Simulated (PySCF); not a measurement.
# C5H6BN: the cost of one run

The runs use PySCF 2.14.0, with density-fitted response routines of our own; the level of theory stands in each step. All values are computed, except where a source is named. Atoms count from 0, in the outputs and in this text.

### Step 1. The starting structure

13 atoms, charge 0, multiplicity 1; geometry from: GFN2-xTB.

Bonds of the start (Å): C0–C1 1.21, C1–B2 1.50, B2–C3 1.58, C3–C4 1.54, C4–C5 1.44, C5–N6 1.14, C0–H7 1.05, B2–H8 1.17, C3–H9 1.09, C3–H10 1.10, C4–H11 1.09, C4–H12 1.10.

The optimised geometry no longer has the bonds of the starting formula, so what follows describes that rearranged structure.

### Step 2. Excited states and response: PBE0/def2-SVPD

What the job is given:

```
{"job": {"kind": "uv", "xc": "PBE0", "basis": "def2-SVPD", "nstates": 8, "ntriplets": 3}, "charge": 0, "multiplicity": 1}
C     -3.825649     1.410461     0.472586
C     -2.643443     1.185741     0.555920
B     -1.172804     0.907620     0.663048
C     -0.665379    -0.576421     0.457856
C      0.804220    -0.830933     0.836091
C      1.009092    -0.608504     2.243902
N      1.151767    -0.435226     3.364974
H     -4.856091     1.610992     0.402259
H     -0.427942     1.790863     0.857883
H     -1.299626    -1.280026     1.005103
H     -0.793226    -0.835831    -0.598923
H      1.464405    -0.157560     0.282279
H      1.093677    -1.862460     0.609348
```

With the program's defaults for keys left out, this is: TDDFT PBE0/def2-SVPD, vertical, gas phase, core orbitals frozen in the response.

Command:

```console
> OMP_NUM_THREADS=1 python probes_run.py task.json out
```

This one command runs all jobs of the session in turn.

**Question.** How long does this first job take on 1 thread of Arm Neoverse N1, shared host, and how much memory does it need?

About 38 s, with a peak of 0.69 GiB.
